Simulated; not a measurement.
# Na3VF6: the cost of one run

Computed with an electronic-structure code (DFT PBE, scalar-relativistic, plane waves, PAW, unless a step's input says otherwise).

## (1) The starting structure

The structure is trigonal, space group P-31m (No. 162). Conventional cell: a = 5.011 Å, b = 5.011 Å, c = 6.694 Å, α = 90.00°, β = 90.00°, γ = 120.00°. Na (site symmetry 2/m) has 4 Na at 2.51 Å as nearest neighbours. V (site symmetry -3m) has 6 F at 1.67 Å as nearest neighbours. Around F (site symmetry m) lie 1 V at 1.67 Å and 3 F at 1.68 Å.

As a file:

```
CELL_PARAMETERS angstrom
5.01078 0.00000 0.00000
-2.50539 4.33946 0.00000
0.00000 0.00000 6.69430
ATOMIC_POSITIONS crystal
Na 0.50000 0.00000 0.50000
Na 0.00000 0.50000 0.50000
Na 0.50000 0.50000 0.50000
V 0.00000 0.00000 0.00000
F 0.66667 0.00000 0.01538
F 0.33333 0.33333 0.01538
F 0.00000 0.66667 0.01538
F 0.33333 0.00000 0.98462
F 0.00000 0.33333 0.98462
F 0.66667 0.66667 0.98462
```

## (2) Coarse relaxation

input.yaml

```yaml
crystal:
  lattice:
    - [5.0107783533, 0.0, 0.0]
    - [-2.5053891766, 4.3394613467, 0.0]
    - [0.0, 0.0, 6.6943001546]
  atoms:
    - { symbol: Na, position: [0.5, 0.0, 0.5] }
    - { symbol: Na, position: [0.0, 0.5, 0.5] }
    - { symbol: Na, position: [0.5, 0.5, 0.5] }
    - { symbol: V, position: [0.0, 0.0, 0.0], spin: 2.0 }
    - { symbol: F, position: [0.6666666667, 0.0, 0.0153831069] }
    - { symbol: F, position: [0.3333333333, 0.3333333333, 0.0153831069] }
    - { symbol: F, position: [0.0, 0.6666666667, 0.0153831069] }
    - { symbol: F, position: [0.3333333333, 0.0, 0.9846168931] }
    - { symbol: F, position: [0.0, 0.3333333333, 0.9846168931] }
    - { symbol: F, position: [0.6666666667, 0.6666666667, 0.9846168931] }
basis:
  ecutwfc: 420
kpoints:
  mp_grid: { grid: [6, 6, 4] }
hamiltonian:
  xc: pbe
scf:
  occupations: { method: gaussian, width: 0.1 }
  lower_state_search: "off"
output:
  forces: true
  stress: true
  eigenvalues: true
  populations: true
magnetization:
  spin_polarized: true
relax:
  adjacent_minimum: "off"
  f_tol: 0.04
  max_steps: 70
  cell: { stress_tol: 0.4 }
```

The run is started by

```sh
$ dft run input.yaml --threads 1 --pin off --max-ram 2560MiB --backend cpu --events-out ev --progress --plain --runs-dir out
```

What time and memory should one allow on 1 thread of Arm Neoverse V1, shared host?

About 15 min, with a peak of 1.1 GiB.
